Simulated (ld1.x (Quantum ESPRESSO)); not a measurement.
# Cm: related potentials compared

One potential is built and tested. Then a few of its settings are changed, to learn what that costs or gains.

Method: ld1.x (Quantum ESPRESSO) 7.5, revPBE, fully relativistic.

8 further runs of the same task are left out: 6 that didn't finish, 2 set aside as unsound or not needed.

## Step 1: The atom and the settings

Typed settings, in words:

```
element                 : curium (Cm, Z = 96)
type                    : PAW
frozen core             : [Xe] 4f14 5d10
valence charge          : 18
reference configuration : 5f7 6s2 6p6 6d0 7s0 7p0 (charge +3)
partial waves           : 6s (bound): rcut 1.75, rcutus 2.00 bohr; 7s (bound, empty): rcut 1.75, rcutus 2.00 bohr; 6p (bound): rcut 2.50, rcutus 2.70 bohr; 7p (bound, empty): rcut 2.50, rcutus 2.70 bohr; 6d (bound, empty): rcut 2.10, rcutus 2.75 bohr; 6d channel at -0.35 Ry: rcut 2.10, rcutus 2.75 bohr; 5f (bound): rcut 1.45, rcutus 1.60 bohr; 5f channel at -0.75 Ry: rcut 1.45, rcutus 1.60 bohr
local potential         : all-electron potential smoothed inside 1.94 bohr (lloc = -2)
core correction         : Bessel-smoothed model core inside 1.40 bohr
augmentation charge     : BG, radius 1.65 bohr
```

## Step 2: Generation of the first potential

Cm.in reads:

```
 &input
   title='Cm', zed=96., rel=2, dft='REVPBE', iswitch=3,
   config='[Rn] 5f7 6d0 7s0 7p0', rel_dist='average',
   nld=7, rlderiv=3.00, eminld=-8.0, emaxld=5.0, deld=0.04
 /
 &inputp
   pseudotype=3, lpaw=.true., tm=.true., lloc=-2, rcloc=1.94,
   nlcc=.true., new_core_ps=.true., rcore=1.40,
   which_augfun='BG', rmatch_augfun=1.65,
   file_pseudopw='Cm.UPF', file_wfcaegen='ae.wfc', file_wfcncgen='nc.wfc', file_beta='beta', file_chi='chi', file_wfcusgen='us.wfc'
 /
8
6S  1  0   2.00   0.00  1.75  2.00  0.0
7S  2  0   0.00   0.00  1.75  2.00  0.0
6P  2  1   6.00   0.00  2.50  2.70  0.0
7P  3  1   0.00   0.00  2.50  2.70  0.0
6D  3  2   0.00   0.00  2.10  2.75  0.0
6D  3  2   0.00  -0.35  2.10  2.75  0.0
5F  4  3   7.00   0.00  1.45  1.60  0.0
5F  4  3   0.00  -0.75  1.45  1.60  0.0
 &test
   configts(1)='5f7 6s2 6p6 6d0 7s0 7p0'
 /
```

The run is started by

```bash
$ ld1.x < Cm.in > Cm.out
```

What the program wrote to Cm.out (without the banner and most projector matrices):

```text
     Program LD1 v.7.5
     --------------------------- All-electron run ----------------------------

     Cm
     dirac relativistic calculation

     atomic number is 96.00
     dft =REVPBE   lsd =0 sic =0 latt =0  beta=0.20 tr2=1.0E-14
     Exchange-correlation= REVPBE
                           (   1   4   4   4   0   0   0)
     mesh =1295 r(mesh) = 100.54967 a.u. xmin = -7.00 dx = 0.01250
     1 Ry =  13.60569312 eV, c = 137.03599908

     n l j   nl                  e(Ry)          e(Ha)          e(eV)
     Spin orbit split results
     1 0 0.5 1S 1( 2.00)     -9457.0401     -4728.5200   -128669.5853
     2 0 0.5 2S 1( 2.00)     -1796.8015      -898.4008    -24446.7304
     2 1 0.5 2P 1( 2.00)     -1734.1424      -867.0712    -23594.2088
     2 1 1.5 2P 1( 4.00)     -1385.4338      -692.7169    -18849.7874
     3 0 0.5 3S 1( 2.00)      -461.2045      -230.6022     -6275.0062
     3 1 0.5 3P 1( 2.00)      -432.8851      -216.4425     -5889.7016
     3 1 1.5 3P 1( 4.00)      -351.6242      -175.8121     -4784.0914
     4 0 0.5 4S 1( 2.00)      -121.9136       -60.9568     -1658.7193
     4 1 0.5 4P 1( 2.00)      -109.0244       -54.5122     -1483.3531
     4 1 1.5 4P 1( 4.00)       -87.3844       -43.6922     -1188.9253
     3 2 1.5 3D 1( 4.00)      -307.8822      -153.9411     -4188.9501
     3 2 2.5 3D 1( 6.00)      -291.8269      -145.9134     -3970.5067
     5 0 0.5 5S 1( 2.00)       -29.1173       -14.5587      -396.1617
     5 1 0.5 5P 1( 2.00)       -23.9627       -11.9813      -326.0285
     5 1 1.5 5P 1( 4.00)       -18.5793        -9.2896      -252.7840
     4 2 1.5 4D 1( 4.00)       -67.2072       -33.6036      -914.4004
     4 2 2.5 4D 1( 6.00)       -63.2916       -31.6458      -861.1257
     6 0 0.5 6S 1( 2.00)        -5.8525        -2.9262       -79.6271
     5 2 1.5 5D 1( 4.00)       -11.0835        -5.5418      -150.7988
     5 2 2.5 5D 1( 6.00)       -10.2804        -5.1402      -139.8717
     4 3 2.5 4F 1( 6.00)       -36.7267       -18.3633      -499.6917
     4 3 3.5 4F 1( 8.00)       -35.6695       -17.8347      -485.3078
     6 1 0.5 6P 1( 2.00)        -4.3214        -2.1607       -58.7960
     6 1 1.5 6P 1( 4.00)        -3.4250        -1.7125       -46.6002
     5 3 2.5 5F 1( 3.00)        -2.2920        -1.1460       -31.1842
     5 3 3.5 5F 1( 4.00)        -2.1874        -1.0937       -29.7608
     6 2 1.5 6D 1( 0.00)        -1.7319        -0.8659       -23.5636
     6 2 2.5 6D 1( 0.00)        -1.6593        -0.8297       -22.5766
     7 0 0.5 7S 1( 0.00)        -1.7035        -0.8518       -23.1775
     7 1 0.5 7P 1( 0.00)        -1.3443        -0.6721       -18.2900
     7 1 1.5 7P 1( 0.00)        -1.1916        -0.5958       -16.2129
     Averaged results
     1 0     1S 1( 2.00)     -9457.0401     -4728.5200   -128669.5853
     2 0     2S 1( 2.00)     -1796.8015      -898.4008    -24446.7304
     2 1     2P 1( 6.00)     -1501.6700      -750.8350    -20431.2612
     3 0     3S 1( 2.00)      -461.2045      -230.6022     -6275.0062
     3 1     3P 1( 6.00)      -378.7112      -189.3556     -5152.6282
     4 0     4S 1( 2.00)      -121.9136       -60.9568     -1658.7193
     4 1     4P 1( 6.00)       -94.5977       -47.2989     -1287.0679
     3 2     3D 1(10.00)      -298.2490      -149.1245     -4057.8841
     5 0     5S 1( 2.00)       -29.1173       -14.5587      -396.1617
     5 1     5P 1( 6.00)       -20.3737       -10.1869      -277.1989
     4 2     4D 1(10.00)       -64.8578       -32.4289      -882.4356
     6 0     6S 1( 2.00)        -5.8525        -2.9262       -79.6271
     5 2     5D 1(10.00)       -10.6016        -5.3008      -144.2426
     4 3     4F 1(14.00)       -36.1225       -18.0613      -491.4723
     6 1     6P 1( 6.00)        -3.7238        -1.8619       -50.6654
     5 3     5F 1( 7.00)        -2.2322        -1.1161       -30.3708
     6 2     6D 1( 0.00)        -1.6884        -0.8442       -22.9714
     7 0     7S 1( 0.00)        -1.7035        -0.8518       -23.1775
     7 1     7P 1( 0.00)        -1.2425        -0.6213       -16.9053

     final scf error:  2.2E-15 reached in  35 iterations

     Etot =  -62731.138660 Ry,  -31365.569330 Ha, -853500.621869 eV

     Ekin =   79009.261040 Ry,   39504.630520 Ha, 1074975.759585 eV
     Encl = -163756.808556 Ry,  -81878.404278 Ha,-2228024.884013 eV
     Eh   =   23053.499254 Ry,   11526.749627 Ha,  313658.836267 eV
     Exc  =   -1037.090399 Ry,    -518.545199 Ha,  -14110.333709 eV

     normalization and overlap integrals

     [...]
     ------------------------ End of All-electron run ------------------------

     --------------------- Generating PAW atomic setup --------------------

      Generating local potential from pseudized AE potential:
      Matching radius rcloc =   1.9400
      Enforcing V''(0)=0 (lloc=-2)

      Local pseudo, rcloc= 1.936 Estimated cut-off energy=     8.30 Ry

      Computing core charge for nlcc:

       r > 1.42 : true rho core
      Core charge pseudized with two Bessel functions
      Integrated core pseudo-charge :  11.79

     Fully relativistic calculation: |psi|^2

     Wfc 6S LC norm =  0.99964627 SC norm =  0.00035371 missing  0.00000002
     Speed at rcutus      0.612 a.u.,  v/c =  0.004468,  (v/c)^2 = -0.00001996

     Wfc 7S LC norm =  0.99992956 SC norm =  0.00006746 missing  0.00000299
     Speed at rcutus      0.619 a.u.,  v/c =  0.004513,  (v/c)^2 =  0.00002037

     Wfc 6P LC norm =  0.99971420 SC norm =  0.00028575 missing  0.00000005
     Speed at rcutus      0.314 a.u.,  v/c =  0.002289,  (v/c)^2 = -0.00000524

     Wfc 6P LC norm =  0.99978551 SC norm =  0.00021410 missing  0.00000039
     Speed at rcutus      0.318 a.u.,  v/c =  0.002322,  (v/c)^2 = -0.00000539

     Wfc 7P LC norm =  0.99994545 SC norm =  0.00005407 missing  0.00000048
     Speed at rcutus      0.641 a.u.,  v/c =  0.004676,  (v/c)^2 =  0.00002187

     Wfc 7P LC norm =  0.99995332 SC norm =  0.00004187 missing  0.00000481
     Speed at rcutus      0.483 a.u.,  v/c =  0.003525,  (v/c)^2 =  0.00001242

     Wfc 6D LC norm =  0.99989122 SC norm =  0.00010867 missing  0.00000012
     Speed at rcutus      0.570 a.u.,  v/c =  0.004157,  (v/c)^2 =  0.00001728

     Wfc 6D LC norm =  0.99989965 SC norm =  0.00009659 missing  0.00000376
     Speed at rcutus      0.610 a.u.,  v/c =  0.004450,  (v/c)^2 =  0.00001980

     Wfc 5F LC norm =  0.99957240 SC norm =  0.00042760 missing  0.00000001
     Speed at rcutus      1.302 a.u.,  v/c =  0.009500,  (v/c)^2 =  0.00009024

     Wfc 5F LC norm =  0.99959182 SC norm =  0.00040795 missing  0.00000024
     Speed at rcutus      1.348 a.u.,  v/c =  0.009838,  (v/c)^2 =  0.00009679
      Wfc-us  6S rcutus= 1.985  Estimated cut-off energy=    13.89 Ry
      Wfc-us  7S rcutus= 1.985  Estimated cut-off energy=    27.44 Ry
      Wfc-us  6P rcutus= 2.680  Estimated cut-off energy=    12.40 Ry
      Wfc-us  6P rcutus= 2.680  Estimated cut-off energy=    12.03 Ry
      Wfc-us  7P rcutus= 2.680  Estimated cut-off energy=     9.50 Ry
      Wfc-us  7P rcutus= 2.680  Estimated cut-off energy=    22.40 Ry
      Wfc-us  6D rcutus= 2.747  Estimated cut-off energy=    15.42 Ry
      Wfc-us  6D rcutus= 2.747  Estimated cut-off energy=    15.32 Ry
      Wfc-us  6D rcutus= 2.747  Estimated cut-off energy=    24.53 Ry
      Wfc-us  6D rcutus= 2.747  Estimated cut-off energy=    23.09 Ry
      Wfc-us  5F rcutus= 1.585  Estimated cut-off energy=    63.35 Ry
      Wfc-us  5F rcutus= 1.585  Estimated cut-off energy=    63.20 Ry
      Wfc-us  5F rcutus= 1.585  Estimated cut-off energy=    84.64 Ry
      Wfc-us  5F rcutus= 1.585  Estimated cut-off energy=    80.29 Ry

     Required augmentation: BG   radius:    1.650000
     Message from routine us2paw:
     WARNING: using Bloechl style augmentation functions is not a good idea, as analytical overlap are not implemented in pwscf: use BESSEL or GAUSS instead.
     Message from routine us2paw:
     WARNING: using Bloechl style augmentation functions is not a good idea, as analytical overlap are not implemented in pwscf: use BESSEL or GAUSS instead.
     Message from routine us2paw:
     WARNING: using Bloechl style augmentation functions is not a good idea, as analytical overlap are not implemented in pwscf: use BESSEL or GAUSS instead.
     Message from routine us2paw:
     WARNING: using Bloechl style augmentation functions is not a good idea, as analytical overlap are not implemented in pwscf: use BESSEL or GAUSS instead.
     [... 1 repeated line left out ...]
     WARNING: using Bloechl style augmentation functions is not a good idea, as analytical overlap are not implemented in pwscf: use BESSEL or GAUSS instead.
     [... 1 repeated line left out ...]
     WARNING: using Bloechl style augmentation functions is not a good idea, as analytical overlap are not implemented in pwscf: use BESSEL or GAUSS instead.
     [... 1 repeated line left out ...]
     WARNING: using Bloechl style augmentation functions is not a good idea, as analytical overlap are not implemented in pwscf: use BESSEL or GAUSS instead.
     [... 1 repeated line left out ...]
     WARNING: using Bloechl style augmentation functions is not a good idea, as analytical overlap are not implemented in pwscf: use BESSEL or GAUSS instead.
     [... 1 repeated line left out ...]
     WARNING: using Bloechl style augmentation functions is not a good idea, as analytical overlap are not implemented in pwscf: use BESSEL or GAUSS instead.
     [... 1 repeated line left out ...]
     WARNING: using Bloechl style augmentation functions is not a good idea, as analytical overlap are not implemented in pwscf: use BESSEL or GAUSS instead.
     [... 1 repeated line left out ...]
     WARNING: using Bloechl style augmentation functions is not a good idea, as analytical overlap are not implemented in pwscf: use BESSEL or GAUSS instead.
     [... 1 repeated line left out ...]
     WARNING: using Bloechl style augmentation functions is not a good idea, as analytical overlap are not implemented in pwscf: use BESSEL or GAUSS instead.
     [... 1 repeated line left out ...]
     WARNING: using Bloechl style augmentation functions is not a good idea, as analytical overlap are not implemented in pwscf: use BESSEL or GAUSS instead.
     [... 1 repeated line left out ...]
     WARNING: using Bloechl style augmentation functions is not a good idea, as analytical overlap are not implemented in pwscf: use BESSEL or GAUSS instead.
     [... 1 repeated line left out ...]
     WARNING: using Bloechl style augmentation functions is not a good idea, as analytical overlap are not implemented in pwscf: use BESSEL or GAUSS instead.
     [... 1 repeated line left out ...]
     WARNING: using Bloechl style augmentation functions is not a good idea, as analytical overlap are not implemented in pwscf: use BESSEL or GAUSS instead.
     [... 1 repeated line left out ...]
     WARNING: using Bloechl style augmentation functions is not a good idea, as analytical overlap are not implemented in pwscf: use BESSEL or GAUSS instead.
     [... 1 repeated line left out ...]
     WARNING: using Bloechl style augmentation functions is not a good idea, as analytical overlap are not implemented in pwscf: use BESSEL or GAUSS instead.
     [... 1 repeated line left out ...]
     WARNING: using Bloechl style augmentation functions is not a good idea, as analytical overlap are not implemented in pwscf: use BESSEL or GAUSS instead.
     [... 1 repeated line left out ...]
     WARNING: using Bloechl style augmentation functions is not a good idea, as analytical overlap are not implemented in pwscf: use BESSEL or GAUSS instead.
     [... 1 repeated line left out ...]
     WARNING: using Bloechl style augmentation functions is not a good idea, as analytical overlap are not implemented in pwscf: use BESSEL or GAUSS instead.
     [... 1 repeated line left out ...]
     WARNING: using Bloechl style augmentation functions is not a good idea, as analytical overlap are not implemented in pwscf: use BESSEL or GAUSS instead.
     [... 1 repeated line left out ...]
     WARNING: using Bloechl style augmentation functions is not a good idea, as analytical overlap are not implemented in pwscf: use BESSEL or GAUSS instead.
     [... 1 repeated line left out ...]
     WARNING: using Bloechl style augmentation functions is not a good idea, as analytical overlap are not implemented in pwscf: use BESSEL or GAUSS instead.
     [... 1 repeated line left out ...]
     WARNING: using Bloechl style augmentation functions is not a good idea, as analytical overlap are not implemented in pwscf: use BESSEL or GAUSS instead.
     [... 1 repeated line left out ...]
     WARNING: using Bloechl style augmentation functions is not a good idea, as analytical overlap are not implemented in pwscf: use BESSEL or GAUSS instead.
     [... 1 repeated line left out ...]
     WARNING: using Bloechl style augmentation functions is not a good idea, as analytical overlap are not implemented in pwscf: use BESSEL or GAUSS instead.
     [... 1 repeated line left out ...]
     WARNING: using Bloechl style augmentation functions is not a good idea, as analytical overlap are not implemented in pwscf: use BESSEL or GAUSS instead.
     Gaussians generated with zeta:    11.881600

     Estimated PAW energy =-1196.915716 Ryd

     The PAW screened D coefficients
     7.22809     3.21811     0.00000     0.00000     0.00000     0.00000
     0.00000     0.00000     0.00000     0.00000     0.00000     0.00000
     0.00000     0.00000
     3.21811     1.44315     0.00000     0.00000     0.00000     0.00000
     0.00000     0.00000     0.00000     0.00000     0.00000     0.00000
     0.00000     0.00000
     0.00000     0.00000    -1.38706     0.00000    -0.81336     0.00000
     0.00000     0.00000     0.00000     0.00000     0.00000     0.00000
     0.00000     0.00000
     0.00000     0.00000     0.00000     0.72878     0.00000     1.74522
     0.00000     0.00000     0.00000     0.00000     0.00000     0.00000
     0.00000     0.00000
     0.00000     0.00000    -0.81336     0.00000     0.04792     0.00000
     0.00000     0.00000     0.00000     0.00000     0.00000     0.00000
     0.00000     0.00000
     0.00000     0.00000     0.00000     1.74522     0.00000     1.36806
     0.00000     0.00000     0.00000     0.00000     0.00000     0.00000
     0.00000     0.00000
     0.00000     0.00000     0.00000     0.00000     0.00000     0.00000
     0.27396     0.00000     0.36131     0.00000     0.00000     0.00000
     0.00000     0.00000
     0.00000     0.00000     0.00000     0.00000     0.00000     0.00000
     0.00000     0.36176     0.00000     0.35993     0.00000     0.00000
     0.00000     0.00000
     0.00000     0.00000     0.00000     0.00000     0.00000     0.00000
     0.36131     0.00000     0.32975     0.00000     0.00000     0.00000
     0.00000     0.00000
     0.00000     0.00000     0.00000     0.00000     0.00000     0.00000
     0.00000     0.35993     0.00000     0.32408     0.00000     0.00000
     0.00000     0.00000
     0.00000     0.00000     0.00000     0.00000     0.00000     0.00000
     0.00000     0.00000     0.00000     0.00000    -4.46496     0.00000
    -2.64092     0.00000
     0.00000     0.00000     0.00000     0.00000     0.00000     0.00000
     0.00000     0.00000     0.00000     0.00000     0.00000    -4.31388
     0.00000    -2.53407
     0.00000     0.00000     0.00000     0.00000     0.00000     0.00000
     0.00000     0.00000     0.00000     0.00000    -2.64092     0.00000
    -1.64689     0.00000
     0.00000     0.00000     0.00000     0.00000     0.00000     0.00000
     0.00000     0.00000     0.00000     0.00000     0.00000    -2.53407
     0.00000    -1.52648

     The PAW descreened D coefficients (US)
    -4.45703    -2.09815     0.00000     0.00000     0.00000     0.00000
     0.00000     0.00000     0.00000     0.00000     0.00000     0.00000
     0.00000     0.00000
    -2.09815    -1.13427     0.00000     0.00000     0.00000     0.00000
     0.00000     0.00000     0.00000     0.00000     0.00000     0.00000
     0.00000     0.00000
     0.00000     0.00000     3.33993     0.00000     2.56379     0.00000
     0.00000     0.00000     0.00000     0.00000     0.00000     0.00000
     0.00000     0.00000
     0.00000     0.00000     0.00000     0.58830     0.00000    -2.72335
     0.00000     0.00000     0.00000     0.00000     0.00000     0.00000
     0.00000     0.00000
     0.00000     0.00000     2.56379     0.00000     0.82194     0.00000
     0.00000     0.00000     0.00000     0.00000     0.00000     0.00000
     0.00000     0.00000
     0.00000     0.00000     0.00000    -2.72335     0.00000    -3.95925
     0.00000     0.00000     0.00000     0.00000     0.00000     0.00000
     0.00000     0.00000
     0.00000     0.00000     0.00000     0.00000     0.00000     0.00000
     0.09839     0.00000    -0.46455     0.00000     0.00000     0.00000
     0.00000     0.00000
     0.00000     0.00000     0.00000     0.00000     0.00000     0.00000
     0.00000    -0.18873     0.00000    -0.36147     0.00000     0.00000
     0.00000     0.00000
     0.00000     0.00000     0.00000     0.00000     0.00000     0.00000
    -0.46455     0.00000    -1.00498     0.00000     0.00000     0.00000
     0.00000     0.00000
     0.00000     0.00000     0.00000     0.00000     0.00000     0.00000
     0.00000    -0.36147     0.00000    -0.54814     0.00000     0.00000
     0.00000     0.00000
     0.00000     0.00000     0.00000     0.00000     0.00000     0.00000
     0.00000     0.00000     0.00000     0.00000     0.28951     0.00000
     0.29382     0.00000
     0.00000     0.00000     0.00000     0.00000     0.00000     0.00000
     0.00000     0.00000     0.00000     0.00000     0.00000     0.11952
     0.00000     0.29566
     0.00000     0.00000     0.00000     0.00000     0.00000     0.00000
     0.00000     0.00000     0.00000     0.00000     0.29382     0.00000
     0.17936     0.00000
     0.00000     0.00000     0.00000     0.00000     0.00000     0.00000
     0.00000     0.00000     0.00000     0.00000     0.00000     0.29566
     0.00000     0.29009

     ------------------- End of pseudopotential generation -------------------

     [... the all-electron block is printed once more ...]


     Computing logarithmic derivative in   3.01748
     Computing logarithmic derivative in   3.01748
     Computing the partial wave expansion
     R is outside the sphere for l=    0 j= 0.50
     R is outside the sphere for l=    0 j= 0.50
     R is outside the sphere for l=    1 j= 0.50
     R is outside the sphere for l=    1 j= 0.50
     R is outside the sphere for l=    1 j= 1.50
     R is outside the sphere for l=    1 j= 1.50
     R is outside the sphere for l=    2 j= 1.50
     R is outside the sphere for l=    2 j= 1.50
     R is outside the sphere for l=    2 j= 2.50
     R is outside the sphere for l=    2 j= 2.50
     R is outside the sphere for l=    3 j= 2.50
     R is outside the sphere for l=    3 j= 2.50
     R is outside the sphere for l=    3 j= 3.50
     R is outside the sphere for l=    3 j= 3.50

     ---------------------- Testing the pseudopotential ----------------------

     Cm
     dirac relativistic calculation

     atomic number is 96.00   valence charge is 18.00
     dft = SLA  PW   REVX PBC   lsd =0 sic =0 latt =0  beta=0.20 tr2=1.0E-14
     mesh =1295 r(mesh) = 100.54967 xmin = -7.00 dx = 0.01250

     n l  j  nl             e AE (Ry)       e PS (Ry)    De AE-PS (Ry)
     4 3 2.5 5F   1( 3.00)       -2.29199       -2.29200        0.00000
     4 3 3.5 5F   1( 4.00)       -2.18738       -2.18739        0.00001
     1 0 0.5 6S   1( 2.00)       -5.85248       -5.85248        0.00000
     2 1 0.5 6P   1( 2.00)       -4.32143       -4.32143        0.00000
     2 1 1.5 6P   1( 4.00)       -3.42505       -3.42505        0.00000
     3 2 1.5 6D   1( 0.00)       -1.73190       -1.73190        0.00000
     3 2 2.5 6D   1( 0.00)       -1.65935       -1.65935        0.00000
     2 0 0.5 7S   1( 0.00)       -1.70351       -1.70351       -0.00000
     3 1 0.5 7P   1( 0.00)       -1.34429       -1.34429       -0.00000
     3 1 1.5 7P   1( 0.00)       -1.19163       -1.19163        0.00000

     eps = 3.4E-15  iter = 11

     Etot =  -62731.138660 Ry,  -31365.569330 Ha, -853500.621869 eV
     Etotps = -1196.915725 Ry,    -598.457863 Ha,  -16284.868051 eV

     Ekin =     402.065882 Ry,     201.032941 Ha,    5470.385006 eV
     Encl =    -707.032369 Ry,    -353.516185 Ha,   -9619.665441 eV
     Ehrt =     145.141146 Ry,      72.570573 Ha,    1974.745894 eV
     Ecxc =   -1037.090384 Ry,    -518.545192 Ha,  -14110.333510 eV
     (Ecc =     -23.876805 Ry,     -11.938403 Ha,    -324.860488 eV)

     ---------------------- End of pseudopotential test ----------------------
```

Run time: 4.5 s. Hardware: 1 thread, shared host. This counts the later configuration tests of the new file too.

(Continued in part 2 of 4.)
